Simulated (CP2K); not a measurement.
**CH5GeO (SMILES O[CH2][GeH2]) at PM6**

What is the vertical doublet–quartet gap of CH5GeO at PM6? 

Program for the calculation: CP2K 2026.2.

1 further run of the same task is left out (set aside as unsound or not needed).

**1. Starting point**

CH5GeO: 8 atoms, total charge 0, spin state doublet. As SMILES, `O[CH2][GeH2]`. Geometry: a GFN2-xTB relaxation, a rough one for these elements and not checked as a minimum. This is one conformer, not always the lowest.

Bond lengths: O1–C2 1.390 Å, C2–Ge3 2.066 Å, O1–H4 0.965 Å, C2–H5 1.097 Å, C2–H6 1.088 Å, Ge3–H7 1.580 Å, Ge3–H8 1.572 Å. Angles: O1–C2–Ge3 111.7°, O1–C2–H5 112.3°, O1–C2–H6 107.4°, Ge3–C2–H5 103.9°, Ge3–C2–H6 112.3°, C2–O1–H4 108.8°, C2–Ge3–H7 99.5°, C2–Ge3–H8 103.4°, H5–C2–H6 109.3°, H7–Ge3–H8 96.9°.

**2. Energy and gradient at PM6**

job.inp

```
&FORCE_EVAL
    METHOD QUICKSTEP
    &DFT
        CHARGE 0
        MULTIPLICITY 2
        UKS T
        &QS
            METHOD PM6
            EPS_DEFAULT 1.0E-10
            &SE
                &COULOMB
                    CUTOFF [angstrom] 50
                    RC_RANGE [angstrom] 0
                &END COULOMB
                &EXCHANGE
                    CUTOFF [angstrom] 50
                    RC_RANGE [angstrom] 0
                &END EXCHANGE
            &END SE
        &END QS
        &POISSON
            PERIODIC NONE
            POISSON_SOLVER ANALYTIC
        &END POISSON
        &SCF
            SCF_GUESS ATOMIC
            EPS_SCF 1.0E-06
            MAX_SCF 80
            ADDED_MOS 4
            &DIAGONALIZATION
                ALGORITHM STANDARD
            &END DIAGONALIZATION
            &MIXING
                METHOD DIRECT_P_MIXING
                ALPHA 0.4
            &END MIXING
        &END SCF
        &PRINT
            &MOMENTS
                PERIODIC F
                REFERENCE COM
                MAX_MOMENT 1
            &END MOMENTS
            &MO ON
                ENERGIES T
                OCCUPATION_NUMBERS T
                NDIGITS 6
                &EACH
                    QS_SCF 0
                &END EACH
                ADD_LAST NUMERIC
            &END MO
            &HIRSHFELD OFF
            &END HIRSHFELD
        &END PRINT
    &END DFT
    &SUBSYS
        &CELL
            ABC [angstrom] 12 11.7 9.9
            PERIODIC NONE
        &END CELL
        &COORD
            UNIT bohr
            O     -2.8449827     1.0930176    -0.6827392
            C     -0.3772838     1.4429949     0.1485703
            Ge     2.0324949    -1.2675905    -1.2985253
            H     -3.3953843    -0.5782562    -0.2029566
            H     -0.2011047     1.2213867     2.2025703
            H      0.1857790     3.3484057    -0.3798538
            H      0.4883619    -3.7233274    -0.5937331
            H      4.1121007    -1.5366308     0.8066863
        &END COORD
        &TOPOLOGY
            &CENTER_COORDINATES
            &END CENTER_COORDINATES
        &END TOPOLOGY
    &END SUBSYS
    &PRINT
        &FORCES ON
        &END FORCES
    &END PRINT
&END FORCE_EVAL

&GLOBAL
    PROJECT_NAME job
    RUN_TYPE ENERGY_FORCE
    PRINT_LEVEL MEDIUM
&END GLOBAL
```

Command:

```console
$ OMP_NUM_THREADS=1 cp2k.psmp -i job.inp > job.out 2>&1
```

What it wrote:

```text
CP2K| version string:                                       CP2K version 2026.2
[...]
 GLOBAL| Method name                                                        CP2K
[...]
 GLOBAL| Run type                                                   ENERGY_FORCE
[...]
                             - Atoms:                                          8
[...]
                             - Spherical basis functions:                     17
[...]
 Number of electrons:                                                         10
[...]
     1 P_Mix/Diag. 0.40E+00    0.0     0.40675202       -16.2153214643 -1.62E+01
[...]
    17 DIIS/Diag.  0.18E-06    0.0     0.00000029       -20.5732547731 -4.27E-12
  *** SCF run converged in    17 steps ***
  Core-core repulsion energy [eV]:                            896.75352687532541
  Core Hamiltonian energy [eV]:                              -908.43614897146961
  Two-electron integral energy [eV]:                        -1096.28822142682930
  Electronic energy [eV]:                                   -1456.58025968488414
  Total energy [eV]:                                         -559.82673280955885
  Atomic reference energy [eV]:                               560.40726958839412
  Heat of formation [kcal/mol]:                                13.38749721719733
[...]
 SE_DIPOLE| Moment [Debye]         -0.65285364       1.34122598      -2.29692062
 SE_DIPOLE| Derivative [a.u.]       0.00000000       0.00000000       0.00000000
 ENERGY| Total FORCE_EVAL ( QS ) energy [hartree]            -20.573254773100317
 FORCES| Atomic forces [hartree/bohr]
 FORCES|   Atom     x               y               z               |f|
 FORCES|      1 -1.04713687E-02  7.01769949E-03 -2.55863059E-03   1.28625137E-02
 FORCES|      2  3.35738273E-02 -1.59866806E-02 -1.24846151E-02   3.92255204E-02
 FORCES|      3 -1.53578602E-02 -1.07937857E-02  5.74401316E-02   6.04296153E-02
 FORCES|      4 -1.02127738E-02 -7.50727457E-03  9.57280562E-05   1.26755309E-02
 FORCES|      5 -1.43024001E-03 -1.65404991E-04  4.51367989E-03   4.73774751E-03
 FORCES|      6 -1.33208212E-03  5.89214441E-03 -4.71943473E-03   7.66582498E-03
 FORCES|      7  8.17085563E-03  1.35416257E-02 -1.97437451E-02   2.52973117E-02
 FORCES|      8 -2.94035811E-03  8.00167625E-03 -2.25431141E-02   2.41011311E-02
 FORCES| Sum     4.61436445E-16  6.24500451E-17 -1.76941795E-16
 FORCES| Total atomic force                                       4.98128497E-16
[...]
```

It took 0.28 s on 1 thread of Arm Neoverse V1, shared host.

**3. The quartet, same level**

qs.inp

```
&FORCE_EVAL
  METHOD QS
  &DFT
    CHARGE 0
    MULTIPLICITY 4
    UKS T
    &QS
      METHOD PM6
      EPS_DEFAULT 1.0E-10
      &SE
        &COULOMB
          CUTOFF [angstrom] 50
          RC_RANGE [angstrom] 0
        &END
        &EXCHANGE
          CUTOFF [angstrom] 50
          RC_RANGE [angstrom] 0
        &END
      &END
    &END
    &POISSON
      PERIODIC NONE
      POISSON_SOLVER ANALYTIC
    &END
    &SCF
      SCF_GUESS ATOMIC
      EPS_SCF 1.0E-06
      MAX_SCF 150
      ADDED_MOS 4
      &DIAGONALIZATION
        ALGORITHM STANDARD
      &END
      &MIXING
        METHOD DIRECT_P_MIXING
        ALPHA 0.4
      &END
    &END
    &PRINT
      &MOMENTS
        PERIODIC F
        REFERENCE COM
        MAX_MOMENT 1
      &END
      &MO ON
        ENERGIES T
        OCCUPATION_NUMBERS T
        NDIGITS 6
        &EACH
          QS_SCF 0
        &END
        ADD_LAST NUMERIC
      &END
      &HIRSHFELD OFF
      &END
    &END
  &END
  &SUBSYS
    &CELL
      ABC [angstrom] 12 11.7 9.9
      PERIODIC NONE
    &END
    &COORD
      UNIT bohr
      O     -2.8449827     1.0930176    -0.6827392
      C     -0.3772838     1.4429949     0.1485703
      Ge     2.0324949    -1.2675905    -1.2985253
      H     -3.3953843    -0.5782562    -0.2029566
      H     -0.2011047     1.2213867     2.2025703
      H      0.1857790     3.3484057    -0.3798538
      H      0.4883619    -3.7233274    -0.5937331
      H      4.1121007    -1.5366308     0.8066863
    &END
    &TOPOLOGY
      &CENTER_COORDINATES
      &END
    &END
  &END
  &PRINT
    &FORCES ON
    &END
  &END
&END

&GLOBAL
  PROJECT qs
  RUN_TYPE ENERGY_FORCE
  PRINT_LEVEL MEDIUM
&END
```

Command:

```console
$ OMP_NUM_THREADS=1 cp2k.psmp -i qs.inp -o qs.out
```

What it wrote:

```text
CP2K| version string:                                       CP2K version 2026.2
[...]
 GLOBAL| Method name                                                        CP2K
[...]
 GLOBAL| Run type                                                   ENERGY_FORCE
[...]
                             - Atoms:                                          8
[...]
                             - Spherical basis functions:                     17
[...]
 Number of electrons:                                                         11
[...]
     1 P_Mix/Diag. 0.40E+00    0.0     0.41532702       -16.2153214643 -1.62E+01
[...]
    25 DIIS/Diag.  0.15E-06    0.0     0.00000096       -20.4518508295 -1.14E-11
  *** SCF run converged in    25 steps ***
  Core-core repulsion energy [eV]:                            896.75352687532541
  Core Hamiltonian energy [eV]:                              -899.43612664248519
  Two-electron integral energy [eV]:                        -1107.68112746253746
  Electronic energy [eV]:                                   -1453.27669037375404
  Total energy [eV]:                                         -556.52316349842852
  Atomic reference energy [eV]:                               560.40726958839412
  Heat of formation [kcal/mol]:                                89.56962136840731
[...]
 SE_DIPOLE| Moment [Debye]          1.29672341       0.68548389      -2.62105222
 SE_DIPOLE| Derivative [a.u.]       0.00000000       0.00000000       0.00000000
 ENERGY| Total FORCE_EVAL ( QS ) energy [hartree]            -20.451850829496784
 FORCES| Atomic forces [hartree/bohr]
 FORCES|   Atom     x               y               z               |f|
 FORCES|      1  3.62801226E-02  8.87892272E-03 -9.21284415E-03   3.84702361E-02
 FORCES|      2 -7.03609509E-02  5.93416072E-02  3.68116551E-02   9.91321729E-02
 FORCES|      3  3.78089860E-02 -7.94643985E-02  2.38694196E-02   9.11803666E-02
 FORCES|      4 -1.21805886E-02 -1.37745592E-02  7.84640858E-03   1.99917820E-02
 FORCES|      5  6.30454170E-03 -1.31344987E-02 -1.10343080E-03   1.46109501E-02
 FORCES|      6  6.07487751E-03 -1.65673320E-03 -1.25609000E-02   1.40508046E-02
 FORCES|      7  3.93798088E-03  2.23357849E-02 -2.11616549E-02   3.10195199E-02
 FORCES|      8 -7.86496918E-03  1.74738749E-02 -2.44886535E-02   3.10948258E-02
 FORCES| Sum     7.84095011E-16  1.73472348E-16  1.38777878E-16
 FORCES| Total atomic force                                       8.14958245E-16
[...]
```

It took 0.3 s on 1 thread of Arm Neoverse V1, shared host.

**4. Summary of results**

At PM6:

| quantity | value |
| --- | --- |
| doublet: total energy | -20.57325 Eh |
| doublet: dipole moment | 2.74 D |
| doublet: HOMO energy (highest over α and β) | -8.62 eV |
| doublet: LUMO energy (lowest over α and β) | -2.41 eV |
| doublet: heat of formation at this unrelaxed shape | 13.4 kcal/mol |
| doublet: largest force on an atom | 3.107 eV/Å |
| quartet: total energy | -20.45185 Eh |
| quartet: dipole moment | 3.00 D |
| quartet: HOMO energy (highest over α and β) | -6.32 eV |
| quartet: LUMO energy (lowest over α and β) | -3.02 eV |
| quartet: heat of formation at this unrelaxed shape | 89.6 kcal/mol |
| quartet: largest force on an atom | 5.098 eV/Å |
| vertical energy of the quartet above the doublet | 3.304 eV |

At this shape the quartet lies 3.30 eV (76 kcal/mol) above the doublet. The largest force (doublet) is 3.11 eV/Å: the shape isn't a stationary point for this species at this level.
